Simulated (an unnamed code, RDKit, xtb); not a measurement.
# Which structure has the formula Si2PH5F?, part 2 of 2

Only the formula Si2PH5F is given (odd number of electrons). Aim: find the structure of lowest free energy at 600 K, then its properties.

xtb, the unnamed code and PySCF; isolated molecules.

## Step 10: c029c at MP2/def2-TZVPP

input.yaml

```yaml
crystal:
  periodic: [false, false, false]
  atoms:
    - {symbol: F, position_ang: [0.389277, -3.010671, -1.171838]}
    - {symbol: P, position_ang: [2.172954, -1.299334, -3.255553]}
    - {symbol: Si, position_ang: [1.075041, -3.159110, -2.650673]}
    - {symbol: Si, position_ang: [1.704284, -0.149062, -1.362596]}
    - {symbol: H, position_ang: [-0.015698, -3.439833, -3.627268]}
    - {symbol: H, position_ang: [2.023567, -4.307743, -2.594215]}
    - {symbol: H, position_ang: [0.229086, 0.014634, -1.198152]}
    - {symbol: H, position_ang: [2.336049, 1.196891, -1.483508]}
    - {symbol: H, position_ang: [2.266804, -0.849347, -0.169563]}
basis:
  gaussian:
    orbitals: def2-TZVPP
magnetization:
  spin_polarized: true
  initial_magnetization: 1
correlation:
  method: mp2
  frozen_orbitals: {F: 1, H: 0, P: 5, Si: 5}
```

Run with:

```bash
dft run input.yaml --threads 2 --pin off --max-ram 4350MiB --events-out events.jsonl --progress --plain --runs-dir runs
```

The program printed:

```text
Warning: RAYON_NUM_THREADS=2 ignored (pool sized by the plan → 2); use --threads N
Functional definition: HF
  name "HF"
  exchange = exact_x
  correlation = 0
1322 factors; integrals over basis functions are off by at most 1.0e-3 eV
mean field evaluation 1: about -27782.4372 eV, gradient 2.1e1 eV
mean field evaluation 2: about -27782.4458 eV, gradient 2.1e1 eV
mean field evaluation 4: about -27785.0793 eV, gradient 2.7e0 eV
mean field evaluation 8: about -27785.1843 eV, gradient 1.8e-3 eV
mean field -27785.18429351 eV, -1021.0866893121 hartree, gradient 2.4e-6 eV, S^2 0.766172; 0 other end points of the search recorded, 0 dependent functions left out
16 core orbitals not correlated: weight in the atoms' cores, before any rotation towards them, 1.000 or more for the frozen orbitals, at most 0.000 for the correlated occupied ones
reference -27785.18429351 eV, -1021.0866893121 hartree; 13, 12 occupied and 198, 199 virtual orbitals, 1322 factors
second order -17.01208832 eV of doubles, -0.00000000 eV of singles
Total energy: -27802.19638183 eV, -1021.7118720265 hartree
```

It took 4.8 s on 2 threads of Intel Xeon 6975P-C (Granite Rapids), shared host; peak memory 0.61 GiB.

## Step 11: c029b at CCSD(T)/def2-SVP

input.yaml

```yaml
crystal:
  periodic: [false, false, false]
  atoms:
    - {symbol: F, position_ang: [-1.529599, 3.059127, -0.818691]}
    - {symbol: P, position_ang: [-1.822791, -0.106628, -1.130829]}
    - {symbol: Si, position_ang: [-0.749447, 1.705382, -0.364243]}
    - {symbol: Si, position_ang: [-0.460379, -1.467166, 0.058773]}
    - {symbol: H, position_ang: [0.628588, 1.756280, -0.934877]}
    - {symbol: H, position_ang: [-0.686878, 1.696866, 1.127559]}
    - {symbol: H, position_ang: [-1.207718, -1.929370, 1.268116]}
    - {symbol: H, position_ang: [0.794186, -0.783690, 0.511414]}
    - {symbol: H, position_ang: [-0.095438, -2.647550, -0.777411]}
basis:
  gaussian:
    orbitals: def2-SVP
magnetization:
  spin_polarized: true
  initial_magnetization: 1
correlation:
  method: ccsd_t
  frozen_orbitals: {F: 1, H: 0, P: 5, Si: 5}
scf:
  omitted_lower_state_checks: [cluster_reference]
```

Run with:

```bash
dft run input.yaml --threads 2 --pin off --max-ram 4350MiB --events-out events.jsonl --progress --plain --runs-dir runs
```

The program printed (excerpt; [...] marks lines left out):

```text
Warning: RAYON_NUM_THREADS=2 ignored (pool sized by the plan → 2); use --threads N
Functional definition: HF
  name "HF"
[...]
879 factors; integrals over basis functions are off by at most 1.1e-3 eV
[...]
mean field -27772.64363371 eV, -1020.6258285647 hartree, gradient 2.8e-6 eV, S^2 0.761441; 0 other end points of the search recorded, 0 dependent functions left out
16 core orbitals not correlated: weight in the atoms' cores, before any rotation towards them, 1.000 or more for the frozen orbitals, at most 0.000 for the correlated occupied ones
reference -27772.64363371 eV, -1020.6258285647 hartree; 13, 12 occupied and 64, 65 virtual orbitals, 879 factors
second order -13.05954148 eV of doubles, -0.00000000 eV of singles
cycle   1  -14.05611174 eV  change    -1.0e0 eV  update   9.8e-2
[...]
cycle  10  -14.60377689 eV  change    2.2e-6 eV  update   2.7e-5
perturbative correction -0.34603698 eV, -0.0127166245 hartree
Total energy: -27787.59344758 eV, -1021.1752240912 hartree
Checks for a lower state left out: cluster_reference
```

Run time: 6.9 s. Hardware: 2 threads of Intel Xeon 6975P-C (Granite Rapids), shared host.

## Step 12: Free energies and the winner

Energies in kcal/mol from c029b; G adds the thermal terms to the CCSD(T)/def2-SVP + MP2/def2-TZVPP - MP2/def2-SVP energy. The columns left of the relaxed level are at the tight-binding geometries.

```
label               SMILES     spin  GFN2-xTB  HF/STO-3G  r2SCAN-D4/def2-SVP  r2SCAN-D4/def2-SVP, relaxed  HF/def2-SVP  MP2/def2-SVP  CCSD(T)/def2-SVP + MP2/def2-TZVPP - MP2/def2-SVP    G  share at equilibrium     T1
c029b     F[SiH2][P][SiH3]  doublet       0.0        0.0                 0.0                          0.0          0.0           0.0                                               0.0  0.0                83.5 %  0.013
c029c     F[SiH2][P][SiH3]  doublet       0.3        0.4                 0.4                         -0.9         -1.6          -1.0                                               0.8  2.0                16.3 %  0.013
c951b  F[Si@H]([SiH3])[PH]  doublet      16.4        2.7                 7.1                          6.7          7.1           8.0                                               8.9  7.9                 0.1 %  0.014
c641c   F[SiH2][P@H][SiH2]  doublet      10.7       16.9                 4.7                          5.3          9.6           6.3                                               8.3  8.1                 0.1 %  0.014
```

Lowest found: c029b, `F[SiH2][P][SiH3]`, a doublet of point group C1. Bond lengths: F1–Si3 1.627 Å, P2–Si3 2.241 Å, P2–Si4 2.263 Å, Si3–H5 1.492 Å, Si3–H6 1.493 Å, Si4–H7 1.495 Å, Si4–H8 1.499 Å, Si4–H9 1.492 Å. Some angles: F1–Si3–P2 110.3°, Si3–P2–Si4 91.0°, F1–Si3–H5 107.9°, F1–Si3–H6 107.7°, P2–Si3–H5 109.8°, P2–Si3–H6 110.9°, P2–Si4–H7 108.1°, P2–Si4–H8 112.9°, P2–Si4–H9 109.2°, H5–Si3–H6 110.1°.

```xyz
9

F    -1.5296    3.0591   -0.8187
P    -1.8228   -0.1066   -1.1308
Si   -0.7494    1.7054   -0.3642
Si   -0.4604   -1.4672    0.0588
H     0.6286    1.7563   -0.9349
H    -0.6869    1.6969    1.1276
H    -1.2077   -1.9294    1.2681
H     0.7942   -0.7837    0.5114
H    -0.0954   -2.6475   -0.7774
```

## Step 13: Density, orbitals and dipole (PBE0/def2-TZVPD)

Edit input.yaml of step 11 so:

```diff
@@ -14,3 +14,3 @@
   gaussian:
-    orbitals: def2-SVP
+    orbitals: def2-TZVPD
 magnetization:
@@ -18,6 +18,4 @@
   initial_magnetization: 1
-correlation:
-  method: ccsd_t
-  frozen_orbitals: {F: 1, H: 0, P: 5, Si: 5}
-scf:
-  omitted_lower_state_checks: [cluster_reference]
+hamiltonian:
+  xc: pbe0
+output: {forces: true, orbitals: {seedname: orbitals}}
```

Run with:

```bash
dft run input.yaml --threads 2 --pin off --max-ram 4350MiB --events-out events.jsonl --progress --plain --runs-dir runs
```

The program printed (excerpt; [...] marks lines left out):

```text
Warning: RAYON_NUM_THREADS=2 ignored (pool sized by the plan → 2); use --threads N
Functional definition: PBE0
  name "PBE0"
[...]
1336 factors; their error is unknown
[...]
mean field -27832.55261813 eV, -1022.8274431346 hartree, gradient 2.1e-5 eV, S^2 0.756346; 0 other end points of the search recorded, 0 dependent functions left out
[...]
reference -27832.55265998 eV, -1022.8274446724 hartree; 29, 28 occupied and 185, 186 virtual orbitals, 1336 factors
Total energy: -27832.55265998 eV, -1022.8274446724 hartree
Atom 0 at    -1.529599     3.059127    -0.818691 Å, force     0.384927    -0.655598     0.224113 eV/Å
Atom 1 at    -1.822791    -0.106628    -1.130829 Å, force     0.105379     0.050544     0.087219 eV/Å
Atom 2 at    -0.749447     1.705382    -0.364243 Å, force    -0.252096     0.387525    -0.150952 eV/Å
Atom 3 at    -0.460379    -1.467166     0.058773 Å, force     0.008771     0.030776     0.048208 eV/Å
Atom 4 at     0.628588     1.756280    -0.934877 Å, force    -0.136655     0.040081     0.037311 eV/Å
Atom 5 at    -0.686878     1.696866     1.127559 Å, force    -0.026734     0.050480    -0.135096 eV/Å
Atom 6 at    -1.207718    -1.929370     1.268116 Å, force     0.062374     0.041103    -0.118044 eV/Å
Atom 7 at     0.794186    -0.783690     0.511414 Å, force    -0.113622    -0.055316    -0.051138 eV/Å
Atom 8 at    -0.095438    -2.647550    -0.777411 Å, force    -0.032345     0.110404     0.058379 eV/Å
Dipole moment:     0.203967    -0.293146     0.136368 e Å
```

Wall time 6.3 s (2 threads of Intel Xeon 6975P-C (Granite Rapids), shared host); peak memory 0.75 GiB.

## Step 14: Frequencies after a tight-binding relaxation (GFN2-xTB)

start.xyz

```xyz
9
c029b
F     -1.529599     3.059127    -0.818691
P     -1.822791    -0.106628    -1.130829
Si    -0.749447     1.705382    -0.364243
Si    -0.460379    -1.467166     0.058773
H      0.628588     1.756280    -0.934877
H     -0.686878     1.696866     1.127559
H     -1.207718    -1.929370     1.268116
H      0.794186    -0.783690     0.511414
H     -0.095438    -2.647550    -0.777411
```

Run with:

```bash
xtb start.xyz --gfn 2 --ohess tight --uhf 1
```

The program printed (excerpt; [...] marks lines left out):

```text
* xtb version 6.7.1
[...]
          :  # basis functions                  39          :
[...]
          :  # electrons                        25          :
[...]
          :  Hamiltonian                  GFN2-xTB          :
[...]
          :  net charge                          0          :
          :  unpaired electrons                  1          :
[...]
   *** convergence criteria satisfied after 13 iterations ***
[...]
   *** GEOMETRY OPTIMIZATION CONVERGED AFTER 61 ITERATIONS ***
[...]
   *** convergence criteria satisfied after 3 iterations ***
[...]
         ::                     SUMMARY                     ::
         :::::::::::::::::::::::::::::::::::::::::::::::::::::
         :: total energy             -13.291563995787 Eh    ::
         :: gradient norm              0.000551931991 Eh/a0 ::
         :: HOMO-LUMO gap              3.861836166849 eV    ::
         ::.................................................::
         :: SCC energy               -13.367210706432 Eh    ::
         :: -> isotropic ES            0.036466046095 Eh    ::
         :: -> anisotropic ES          0.000869808920 Eh    ::
         :: -> anisotropic XC          0.003784064012 Eh    ::
         :: -> dispersion             -0.006577391395 Eh    ::
         :: repulsion energy           0.075646710645 Eh    ::
         :: add. restraining           0.000000000000 Eh    ::
         :: total charge               0.000000000000 e     ::
         :::::::::::::::::::::::::::::::::::::::::::::::::::::
[...]
        13        1.0000           -0.3522891              -9.5863 (HOMO)
        14                         -0.2103692              -5.7244 (LUMO)
[...]
molecular dipole:
                 x           y           z       tot (Debye)
 q only:        0.671      -0.609       0.604
   full:        0.768      -0.567       0.681       2.979
molecular quadrupole (traceless):
[...]
          | TOTAL ENERGY              -13.291563995789 Eh   |
          | TOTAL ENTHALPY            -13.238952135500 Eh   |
          | TOTAL FREE ENERGY         -13.280296845747 Eh   |
          | GRADIENT NORM               0.000551936556 Eh/α |
[...]
```

## Step 15: The cation at the same geometry (PBE0/def2-TZVPD)

input.yaml

```yaml
crystal:
  periodic: [false, false, false]
  atoms:
    - symbol: F
      position_ang: [-1.529599, 3.059127, -0.818691]
    - symbol: P
      position_ang: [-1.822791, -0.106628, -1.130829]
    - symbol: Si
      position_ang: [-0.749447, 1.705382, -0.364243]
    - symbol: Si
      position_ang: [-0.460379, -1.467166, 0.058773]
    - symbol: H
      position_ang: [0.628588, 1.756280, -0.934877]
    - symbol: H
      position_ang: [-0.686878, 1.696866, 1.127559]
    - symbol: H
      position_ang: [-1.207718, -1.929370, 1.268116]
    - symbol: H
      position_ang: [0.794186, -0.783690, 0.511414]
    - symbol: H
      position_ang: [-0.095438, -2.647550, -0.777411]
basis:
  gaussian: {orbitals: def2-TZVPD}
total_charge: 1
hamiltonian: {xc: {name: PBE0}}
```

Run with:

```bash
dft run input.yaml --threads 2 --pin off --max-ram 4350MiB --events-out events.jsonl --progress --plain --runs-dir runs
```

The program printed:

```text
Warning: RAYON_NUM_THREADS=2 ignored (pool sized by the plan → 2); use --threads N
Functional definition: PBE0
  name "PBE0"
  parameter a = 0.25
  parameter kappa = 0.804
  parameter beta = 0.06672455060314922
  exchange = (1 - a)*pbe_x(kappa = kappa, mu = beta*pi^2/3) + a*exact_x
  correlation = pbe_c(beta = beta)
1336 factors; their error is unknown
mean field evaluation 1: about -27816.6788 eV, gradient 6.4e1 eV
mean field evaluation 2: about -27728.5130 eV, gradient 1.9e2 eV
mean field evaluation 4: about -27822.8854 eV, gradient 9.0e0 eV
mean field evaluation 8: about -27823.0980 eV, gradient 2.2e-1 eV
mean field evaluation 16: about -27823.1420 eV, gradient 1.6e-4 eV
mean field -27823.14200691 eV, -1022.4816095508 hartree, gradient 6.8e-5 eV, S^2 0.000000; 0 other end points of the search recorded, 0 dependent functions left out
reference -27823.14204792 eV, -1022.4816110581 hartree; 28, 28 occupied and 186, 186 virtual orbitals, 1336 factors
Total energy: -27823.14204792 eV, -1022.4816110581 hartree
```

It took 2.5 s on 2 threads of Intel Xeon 6975P-C (Granite Rapids), shared host.

Difference from the parent: 9.41 eV. Only this spin of the product was run; a higher spin can lie lower.

## Step 16: The anion at the same geometry (PBE0/def2-TZVPD)

input.yaml

```yaml
basis:
  gaussian:
    orbitals: def2-TZVPD
crystal:
  periodic: [false, false, false]
  atoms:
    - {symbol: F, position_ang: [-1.529599, 3.059127, -0.818691]}
    - {symbol: P, position_ang: [-1.822791, -0.106628, -1.130829]}
    - {symbol: Si, position_ang: [-0.749447, 1.705382, -0.364243]}
    - {symbol: Si, position_ang: [-0.460379, -1.467166, 0.058773]}
    - {symbol: H, position_ang: [0.628588, 1.756280, -0.934877]}
    - {symbol: H, position_ang: [-0.686878, 1.696866, 1.127559]}
    - {symbol: H, position_ang: [-1.207718, -1.929370, 1.268116]}
    - {symbol: H, position_ang: [0.794186, -0.783690, 0.511414]}
    - {symbol: H, position_ang: [-0.095438, -2.647550, -0.777411]}
total_charge: -1
hamiltonian:
  xc: pbe0
scf:
  lower_state_search: "off"
```

Run with:

```bash
dft run input.yaml --threads 2 --pin off --max-ram 4350MiB --events-out events.jsonl --progress --plain --runs-dir runs
```

The program printed (excerpt; [...] marks lines left out):

```text
Warning: RAYON_NUM_THREADS=2 ignored (pool sized by the plan → 2); use --threads N
Functional definition: PBE0
  name "PBE0"
[...]
1336 factors; their error is unknown
[...]
mean field -27834.70144413 eV, -1022.9064110336 hartree, gradient 1.6e-6 eV, S^2 0.000000; 0 other end points of the search recorded, 0 dependent functions left out
reference -27834.70149003 eV, -1022.9064127201 hartree; 29, 29 occupied and 185, 185 virtual orbitals, 1336 factors
Total energy: -27834.70149003 eV, -1022.9064127201 hartree
Checks for a lower state left out: stability, starts, cluster_reference, orbital_swaps, neighbouring_geometries, increment
```

Wall time 1.8 s (2 threads of Intel Xeon 6975P-C (Granite Rapids), shared host).

Parent less the species with the added electron: 2.15 eV.

## Step 17: The quartet at the same geometry (PBE0/def2-TZVPD)

Edit input.yaml of step 16 so:

```diff
@@ -1,4 +1 @@
-basis:
-  gaussian:
-    orbitals: def2-TZVPD
 crystal:
@@ -15,6 +12,5 @@
     - {symbol: H, position_ang: [-0.095438, -2.647550, -0.777411]}
-total_charge: -1
-hamiltonian:
-  xc: pbe0
-scf:
-  lower_state_search: "off"
+basis:
+  gaussian: {orbitals: def2-TZVPD}
+magnetization: {spin_polarized: true, initial_magnetization: 3}
+hamiltonian: {xc: {name: PBE0}}
```

Run with:

```bash
dft run input.yaml --threads 2 --pin off --max-ram 4350MiB --events-out events.jsonl --progress --plain --runs-dir runs
```

The program printed:

```text
Warning: RAYON_NUM_THREADS=2 ignored (pool sized by the plan → 2); use --threads N
Functional definition: PBE0
  name "PBE0"
  parameter a = 0.25
  parameter kappa = 0.804
  parameter beta = 0.06672455060314922
  exchange = (1 - a)*pbe_x(kappa = kappa, mu = beta*pi^2/3) + a*exact_x
  correlation = pbe_c(beta = beta)
1336 factors; their error is unknown
mean field evaluation 1: about -27823.5321 eV, gradient 2.7e1 eV
mean field evaluation 2: about -27776.9347 eV, gradient 1.0e2 eV
mean field evaluation 4: about -27826.6368 eV, gradient 5.2e0 eV
mean field evaluation 8: about -27826.8696 eV, gradient 3.0e-1 eV
mean field evaluation 16: about -27826.9975 eV, gradient 8.6e-2 eV
mean field evaluation 32: about -27826.9817 eV, gradient 1.0e0 eV
mean field -27826.99760286 eV, -1022.6233000887 hartree, gradient 5.2e-6 eV, S^2 3.759240; 7 other end points of the search recorded, 0 dependent functions left out
reference -27826.99766128 eV, -1022.6233022354 hartree; 30, 27 occupied and 184, 187 virtual orbitals, 1336 factors
Total energy: -27826.99766128 eV, -1022.6233022354 hartree
```

Run time: 21 s. Hardware: 2 threads of Intel Xeon 6975P-C (Granite Rapids), shared host; peak memory 1.1 GiB.

It lies 5.55 eV above the doublet.

## Step 18: What came out

What follows sums up all 2 parts.

| quantity | value |
| --- | --- |
| lowest structure found | F[SiH2][P][SiH3], doublet, C1 |
| next finalist | F[SiH2][P][SiH3], doublet, 1.9 kcal/mol higher in G |
| share at equilibrium, among the finalists | 83.5 % |
| funnel | 100 starts, 80 minima at GFN2-xTB, 17 screening runs, 6 relaxed, 4 ranked |
| harmonic wavenumbers, lowest and highest (r2SCAN-D4/def2-SVP) | 35 and 2232 cm⁻¹ |
| rotational constants, same geometry | 0.2631, 0.0525, 0.04526 cm⁻¹ |
| dipole moment (PBE0/def2-TZVPD) | 1.84 D |
| HOMO energy (highest over α and β) (PBE0/def2-TZVPD) | -7.44 eV |
| LUMO energy (lowest over α and β) (PBE0/def2-TZVPD) | -3.83 eV |
| vertical ionisation energy (to the singlet cation) | 9.41 eV |
| vertical electron affinity | 2.15 eV |
| vertical quartet less doublet | +5.55 eV |

What this shows: `F[SiH2][P][SiH3]` comes out lowest. The next finalist is drawn with the same bonds. GFN2-xTB, HF/STO-3G, r2SCAN-D4/def2-SVP, r2SCAN-D4/def2-SVP, relaxed, HF/def2-SVP and MP2/def2-SVP already put its bonding pattern lowest among the structures in one piece. 8 minima inside the window were never screened. Lowest found is not proven lowest: the search is finite, and each finalist counts with one conformer. Patterns outside the rules of the enumeration were met only by chance.
